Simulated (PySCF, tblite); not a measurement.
# C₂H₁₂GeN₂, an adsorbate on a surface model (Ge site with back bonds C, [H], [H]): infrared bands, interaction energy, NMR shifts and spin-spin couplings, part 3 of 4

tblite 0.8.0 and PySCF 2.14.0. Atoms count from 0, parts from 1. The steps go on from the part before.

## 6. Indirect couplings: B3LYP/pcSseg-1+pcJ-1

The job: settings as JSON, then the geometry in Å.

```
{"job": {"kind": "j", "xc": "B3LYP", "basis": "pcJ-1"}, "charge": 0, "multiplicity": 1, "parts": [{"atoms": "0-10", "charge": 0, "multiplicity": 1}, {"atoms": "11-16", "charge": 0, "multiplicity": 1}]}
Ge    -0.036877     0.796988     0.125277
C      1.519113    -0.403145    -0.106635
C     -1.616525    -0.352467     0.400067
H     -0.164198     1.652532    -1.096017
H      0.217784     1.671998     1.317290
H      2.431536     0.155881    -0.295932
H      1.678928    -1.009317     0.781934
H      1.366656    -1.079561    -0.944661
H     -1.682075    -1.088618    -0.397412
H     -2.544947     0.206206     0.420690
H     -1.528178    -0.889646     1.341061
N     -2.100428     2.928122     0.408440
N     -2.819821     3.059408    -0.816956
H     -2.694409     2.654914     1.192515
H     -1.690705     3.832344     0.626205
H     -2.833569     2.149187    -1.268426
H     -3.782493     3.367187    -0.676955
```

Method: B3LYP/pcJ-1 Ge:pcSseg-1 indirect spin-spin coupling, non-relativistic, gas phase.

Log:

```text
coarse grid: 57680 points
cycle   1  E = -2269.6361270603  dE = -6.697e-01  |g| = 1.059e+00  |ddm| = 3.058e+00
cycle   2  E = -2269.5703731596  dE =  6.575e-02  |g| = 1.165e+00  |ddm| = 1.240e+00
cycle   3  E = -2269.7567532285  dE = -1.864e-01  |g| = 1.074e-01  |ddm| = 7.557e-01
cycle   4  E = -2269.7590963387  dE = -2.343e-03  |g| = 2.703e-02  |ddm| = 1.047e-01
cycle   5  E = -2269.7592402565  dE = -1.439e-04  |g| = 7.121e-03  |ddm| = 2.312e-02
cycle   6  E = -2269.7592485328  dE = -8.276e-06  |g| = 1.101e-03  |ddm| = 6.038e-03
final grid: 121904 points
cycle   7  E = -2269.7591859608  dE = -4.881e-08  |g| = 1.326e-03  |ddm| = 3.063e-03
cycle   8  E = -2269.7591856922  dE =  2.686e-07  |g| = 1.874e-03  |ddm| = 2.235e-03
cycle   9  E = -2269.7591863041  dE = -6.119e-07  |g| = 1.214e-04  |ddm| = 1.152e-03
cycle  10  E = -2269.7591863081  dE = -3.940e-09  |g| = 3.698e-05  |ddm| = 1.559e-04
cycle  11  E = -2269.7591863082  dE = -1.783e-10  |g| = 2.259e-06  |ddm| = 2.040e-05
converged SCF energy = -2269.7591863082

Indirect spin-spin couplings (Hz)
  i      j    bonds     total        FC       PSO       DSO        SD
  1 C    2 C    2      4.135     4.346    -0.126    -0.064    -0.021
  1 C    3 H    2     10.794    11.307     0.062    -0.574    -0.001
  1 C    4 H    2     10.797    11.298     0.068    -0.570     0.001
  1 C    5 H    1    133.359   130.406     1.685     0.903     0.365
  1 C    6 H    1    131.297   128.300     1.719     0.918     0.361
  1 C    7 H    1    131.024   128.022     1.724     0.919     0.359
  1 C    8 H    3      0.540     0.598    -0.017    -0.004    -0.038
  1 C    9 H    3      6.015     6.331     0.258    -0.588     0.014
  1 C   10 H    3     -0.172    -0.071     0.021    -0.091    -0.031
  1 C   11 N   99     -2.636    -2.638    -0.006     0.042    -0.035
  1 C   13 H   99     -0.424    -0.167     0.138    -0.412     0.017
  1 C   14 H   99     -0.472    -0.246     0.125    -0.366     0.015
  2 C    3 H    2      6.563     7.104     0.113    -0.669     0.015
  2 C    4 H    2      6.038     6.557     0.113    -0.648     0.016
  2 C    5 H    3      7.051     7.367     0.272    -0.604     0.017
  2 C    6 H    3     -0.074     0.009     0.013    -0.062    -0.036
  2 C    7 H    3      0.175     0.241     0.008    -0.041    -0.032
  2 C    8 H    1    131.692   128.736     1.634     0.964     0.358
  2 C    9 H    1    134.454   131.510     1.569     0.996     0.379
  2 C   10 H    1    132.678   129.734     1.623     0.960     0.361
  2 C   11 N   99     -1.706    -1.726     0.043    -0.019    -0.004
  2 C   12 N   99      0.170     0.174    -0.006    -0.004     0.006
  2 C   13 H   99      0.154     0.050    -0.100     0.219    -0.015
  2 C   14 H   99      0.599     0.662     0.235    -0.289    -0.009
  3 H    4 H    2      6.143     9.644     0.957    -4.458         -
  3 H    5 H    3     -0.242     0.194     0.206    -0.643         -
  3 H    6 H    3      9.164    11.435     1.623    -3.894         -
  3 H    7 H    3     -0.517     0.033     0.281    -0.831         -
  3 H    8 H    3     -0.613     0.191     0.362    -1.166         -
  3 H    9 H    3     -0.238     0.362     0.213    -0.812         -
  3 H   10 H    3      8.080    10.527     1.622    -4.069         -
  3 H   11 N   99     -2.277    -2.172     0.131    -0.204    -0.033
  3 H   12 N   99     -0.562    -0.450     0.033    -0.177     0.032
  3 H   13 H   99      0.305     0.186     1.061    -0.942         -
  3 H   14 H   99      0.566    -0.155     0.062     0.658         -
  3 H   15 H   99      1.327     0.005    -1.512     2.833         -
  3 H   16 H   99      0.445    -0.050     1.243    -0.748         -
  4 H    5 H    3     -0.626    -0.113     0.294    -0.806         -
  4 H    6 H    3     -0.010     0.440     0.228    -0.677         -
  4 H    7 H    3      9.078    11.332     1.637    -3.891         -
  4 H    8 H    3      7.185     9.586     1.624    -4.025         -
  4 H    9 H    3     -1.278    -0.460     0.418    -1.236         -
  4 H   10 H    3      1.181     1.667     0.151    -0.637         -
  4 H   11 N   99     -4.265    -4.174     0.137    -0.206    -0.023
  4 H   12 N   99     -0.583    -0.588    -0.050     0.055     0.000
  4 H   13 H   99      0.701    -0.115    -0.238     1.054         -
  4 H   14 H   99      0.923    -0.098    -0.513     1.534         -
  4 H   15 H   99     -0.513     0.026     0.350    -0.888         -
  4 H   16 H   99      0.680     0.718     1.031    -1.069         -
  5 H   11 N   99      0.303     0.233    -0.023     0.101    -0.008
  5 H   13 H   99     -0.606     0.012     0.647    -1.265         -
  5 H   14 H   99     -0.424     0.011     0.304    -0.739         -
  6 H   11 N   99      0.156     0.078    -0.035     0.119    -0.007
  6 H   13 H   99     -0.522     0.022     0.436    -0.980         -
  6 H   14 H   99     -0.558     0.008     0.568    -1.133         -
  7 H   13 H   99     -0.635     0.003     0.660    -1.297         -
  7 H   14 H   99     -0.601     0.009     0.678    -1.288         -
  8 H   11 N   99     -0.425    -0.455    -0.036     0.062     0.003
  9 H   11 N   99     -0.661    -0.649     0.154    -0.192     0.027
  9 H   13 H   99      0.573    -0.014    -1.855     2.442         -
  9 H   14 H   99      0.286     0.173     1.164    -1.051         -
 10 H   14 H   99     -0.236    -0.015     0.979    -1.199         -
 11 N   12 N    1     -7.866    -9.598     0.901     0.029     0.803
 11 N   13 H    1    -64.832   -62.168    -2.222    -0.310    -0.132
 11 N   14 H    1    -75.178   -72.798    -1.953    -0.294    -0.133
 11 N   15 H    2     -6.164    -5.945    -0.414     0.125     0.071
 11 N   16 H    2      1.317     1.539    -0.493     0.221     0.049
 12 N   13 H    2      1.296     1.516    -0.498     0.220     0.058
 12 N   14 H    2     -6.556    -6.425    -0.374     0.155     0.088
 12 N   15 H    1    -74.208   -71.836    -1.952    -0.274    -0.146
 12 N   16 H    1    -65.568   -62.930    -2.262    -0.248    -0.127
 13 H   14 H    2     -4.303    -5.057     4.844    -4.090         -
 13 H   15 H    3     -1.047    -0.997     1.982    -2.032         -
 13 H   16 H    3      7.530     7.551     0.420    -0.440         -
 14 H   15 H    3     13.845    13.764     4.151    -4.070         -
 14 H   16 H    3     -1.067    -0.890     2.061    -2.239         -

== part 1 alone, relaxed ==
coarse grid: 37552 points
cycle   1  E = -2157.7892001762  dE = -7.495e-01  |g| = 9.988e-01  |ddm| = 2.528e+00
cycle   2  E = -2157.7271396166  dE =  6.206e-02  |g| = 1.102e+00  |ddm| = 1.038e+00
cycle   3  E = -2157.8822099507  dE = -1.551e-01  |g| = 9.194e-02  |ddm| = 6.834e-01
cycle   4  E = -2157.8839394561  dE = -1.730e-03  |g| = 2.471e-02  |ddm| = 9.241e-02
cycle   5  E = -2157.8840856282  dE = -1.462e-04  |g| = 4.584e-03  |ddm| = 2.113e-02
cycle   6  E = -2157.8840895505  dE = -3.922e-06  |g| = 7.938e-04  |ddm| = 4.774e-03
final grid: 78432 points
cycle   7  E = -2157.8840693405  dE = -7.982e-08  |g| = 7.935e-04  |ddm| = 1.950e-03
cycle   8  E = -2157.8840693394  dE =  1.174e-09  |g| = 1.006e-03  |ddm| = 1.521e-03
cycle   9  E = -2157.8840694646  dE = -1.252e-07  |g| = 8.823e-05  |ddm| = 6.799e-04
cycle  10  E = -2157.8840694666  dE = -1.988e-09  |g| = 4.219e-06  |ddm| = 9.231e-05
cycle  11  E = -2157.8840694666  dE =  4.093e-12  |g| = 1.806e-06  |ddm| = 4.783e-06
converged SCF energy = -2157.8840694666

Indirect spin-spin couplings (Hz)
  i      j    bonds     total        FC       PSO       DSO        SD
  1 C    2 C    2      2.752     2.906    -0.082    -0.091     0.019
  1 C    3 H    2      7.574     8.096     0.129    -0.656     0.005
  1 C    4 H    2      7.571     8.093     0.129    -0.657     0.005
  1 C    5 H    1    136.416   133.563     1.591     0.895     0.368
  1 C    6 H    1    134.076   131.175     1.629     0.909     0.363
  1 C    7 H    1    134.049   131.149     1.629     0.909     0.362
  1 C    8 H    3      0.079     0.184     0.044    -0.119    -0.030
  1 C    9 H    3      6.473     6.828     0.276    -0.649     0.018
  1 C   10 H    3      0.067     0.173     0.044    -0.121    -0.030
  2 C    3 H    2      7.560     8.081     0.129    -0.654     0.005
  2 C    4 H    2      7.575     8.095     0.129    -0.654     0.005
  2 C    5 H    3      6.478     6.833     0.276    -0.649     0.018
  2 C    6 H    3      0.081     0.187     0.043    -0.119    -0.030
  2 C    7 H    3      0.070     0.176     0.044    -0.120    -0.030
  2 C    8 H    1    134.041   131.141     1.630     0.909     0.362
  2 C    9 H    1    136.340   133.485     1.592     0.895     0.367
  2 C   10 H    1    133.958   131.056     1.631     0.909     0.362
  3 H    4 H    2      7.751    10.712     1.047    -4.008         -
  3 H    5 H    3     -0.269     0.283     0.366    -0.917         -
  3 H    6 H    3      9.255    11.604     1.727    -4.076         -
  3 H    7 H    3      0.031     0.653     0.397    -1.019         -
  3 H    8 H    3      0.005     0.630     0.401    -1.026         -
  3 H    9 H    3     -0.237     0.306     0.361    -0.904         -
  3 H   10 H    3      9.255    11.602     1.727    -4.074         -
  4 H    5 H    3     -0.255     0.294     0.364    -0.913         -
  4 H    6 H    3      0.003     0.630     0.401    -1.028         -
  4 H    7 H    3      9.241    11.593     1.727    -4.079         -
  4 H    8 H    3      9.267    11.612     1.727    -4.072         -
  4 H    9 H    3     -0.262     0.286     0.364    -0.912         -
  4 H   10 H    3      0.047     0.665     0.396    -1.014         -

== part 2 alone, relaxed ==
coarse grid: 4608 points
cycle   1  E = -111.8359692742  dE =  5.264e-02  |g| = 3.663e-01  |ddm| = 1.681e+00
cycle   2  E = -111.8259286026  dE =  1.004e-02  |g| = 4.372e-01  |ddm| = 6.102e-01
cycle   3  E = -111.8649946542  dE = -3.907e-02  |g| = 4.696e-02  |ddm| = 3.094e-01
cycle   4  E = -111.8653653534  dE = -3.707e-04  |g| = 6.823e-03  |ddm| = 3.146e-02
cycle   5  E = -111.8653744301  dE = -9.077e-06  |g| = 5.760e-04  |ddm| = 4.748e-03
final grid: 43472 points
cycle   6  E = -111.8754224923  dE = -2.228e-05  |g| = 5.036e-03  |ddm| = 8.779e-03
cycle   7  E = -111.8754185943  dE =  3.898e-06  |g| = 6.747e-03  |ddm| = 7.109e-03
cycle   8  E = -111.8754277128  dE = -9.118e-06  |g| = 2.070e-04  |ddm| = 4.078e-03
cycle   9  E = -111.8754277190  dE = -6.196e-09  |g| = 5.402e-05  |ddm| = 1.755e-04
cycle  10  E = -111.8754277195  dE = -5.342e-10  |g| = 7.241e-06  |ddm| = 4.612e-05
converged SCF energy = -111.8754277195

Indirect spin-spin couplings (Hz)
  i      j    bonds     total        FC       PSO       DSO        SD
  0 N    1 N    1     -8.696   -10.434     0.923     0.021     0.794
  0 N    2 H    1    -62.968   -60.322    -2.319    -0.214    -0.113
  0 N    3 H    1    -73.933   -71.519    -2.073    -0.208    -0.133
  0 N    4 H    2     -5.645    -5.480    -0.434     0.207     0.062
  0 N    5 H    2      1.386     1.544    -0.506     0.277     0.071
  1 N    2 H    2      1.400     1.558    -0.506     0.277     0.071
  1 N    3 H    2     -5.643    -5.478    -0.434     0.207     0.062
  1 N    4 H    1    -73.975   -71.563    -2.071    -0.208    -0.134
  1 N    5 H    1    -62.992   -60.346    -2.318    -0.214    -0.113
  2 H    3 H    2     -3.201    -4.171     5.201    -4.755     0.524
  2 H    4 H    3     -1.437    -1.006     1.954    -2.305    -0.080
  2 H    5 H    3      5.903     6.028     0.736    -1.031     0.170
  3 H    4 H    3     14.710    14.911     4.492    -4.664    -0.029
  3 H    5 H    3     -1.439    -1.008     1.951    -2.302    -0.080
```

Run time: 61 s. Hardware: 1 thread of Intel Xeon 6975P-C, shared host; peak memory 1.1 GiB.

A choice of the couplings up to four bonds, sorted by the number of bonds; isotopes 13C, 1H, 15N:

| pair | bonds | J (Hz) | Fermi contact (Hz) | dihedral (°) |
| --- | --- | --- | --- | --- |
| C2–H9 | 1 | 134.5 | 131.5 | – |
| C1–H5 | 1 | 133.4 | 130.4 | – |
| C2–H10 | 1 | 132.7 | 129.7 | – |
| C2–H8 | 1 | 131.7 | 128.7 | – |
| C1–H6 | 1 | 131.3 | 128.3 | – |
| C1–H7 | 1 | 131.0 | 128.0 | – |
| N11–H14 | 1 | -75.2 | -72.8 | – |
| N12–H15 | 1 | -74.2 | -71.8 | – |
| N12–H16 | 1 | -65.6 | -62.9 | – |
| C1–H4 | 2 | 10.8 | 11.3 | – |
| C1–H3 | 2 | 10.8 | 11.3 | – |
| C2–H3 | 2 | 6.6 | 7.1 | – |
| N12–H14 | 2 | -6.6 | -6.4 | – |
| N11–H15 | 2 | -6.2 | -5.9 | – |
| H3–H4 | 2 | 6.1 | 9.6 | – |
| C2–H4 | 2 | 6.0 | 6.6 | – |
| H13–H14 | 2 | -4.3 | -5.1 | – |
| C1–C2 | 2 | 4.1 | 4.3 | – |
| H14–H15 | 3 | 13.8 | 13.8 | 153 |
| H3–H6 | 3 | 9.2 | 11.4 | 177 |
| H4–H7 | 3 | 9.1 | 11.3 | 178 |
| H3–H10 | 3 | 8.1 | 10.5 | -175 |
| H13–H16 | 3 | 7.5 | 7.6 | 31 |
| H4–H8 | 3 | 7.2 | 9.6 | -171 |
| C2–H5 | 3 | 7.1 | 7.4 | 178 |
| C1–H9 | 3 | 6.0 | 6.3 | -173 |
| H4–H9 | 3 | -1.3 | -0.5 | 69 |

The spin-dipole term was solved for some atoms only; pairs without it lack that part.

The response was solved for the nuclei of C, H, N alone, so couplings that need other nuclei can be missing.

Quadrupole couplings from the field gradients of the same density:

| atom | isotope | eQq/h (MHz) | η |
| --- | --- | --- | --- |
| Ge0 | 73Ge | -16.4 | 0.90 |
| N12 | 14N | -6.634 | 0.48 |
| N11 | 14N | -6.332 | 0.48 |

What binding changes (parts relaxed alone, same level, their own basis):

```csv
pair,alone (Hz),in the cluster,change (Hz)
C1–H4,7.6,10.8,+3.2
C1–H3,7.6,10.8,+3.2
C1–H5,136.4,133.4,-3.1
C1–H7,134.0,131.0,-3.0
C1–H6,134.1,131.3,-2.8
N12–H16,-63.0,-65.6,-2.6
```

(Part 3 of 4 ends here.)
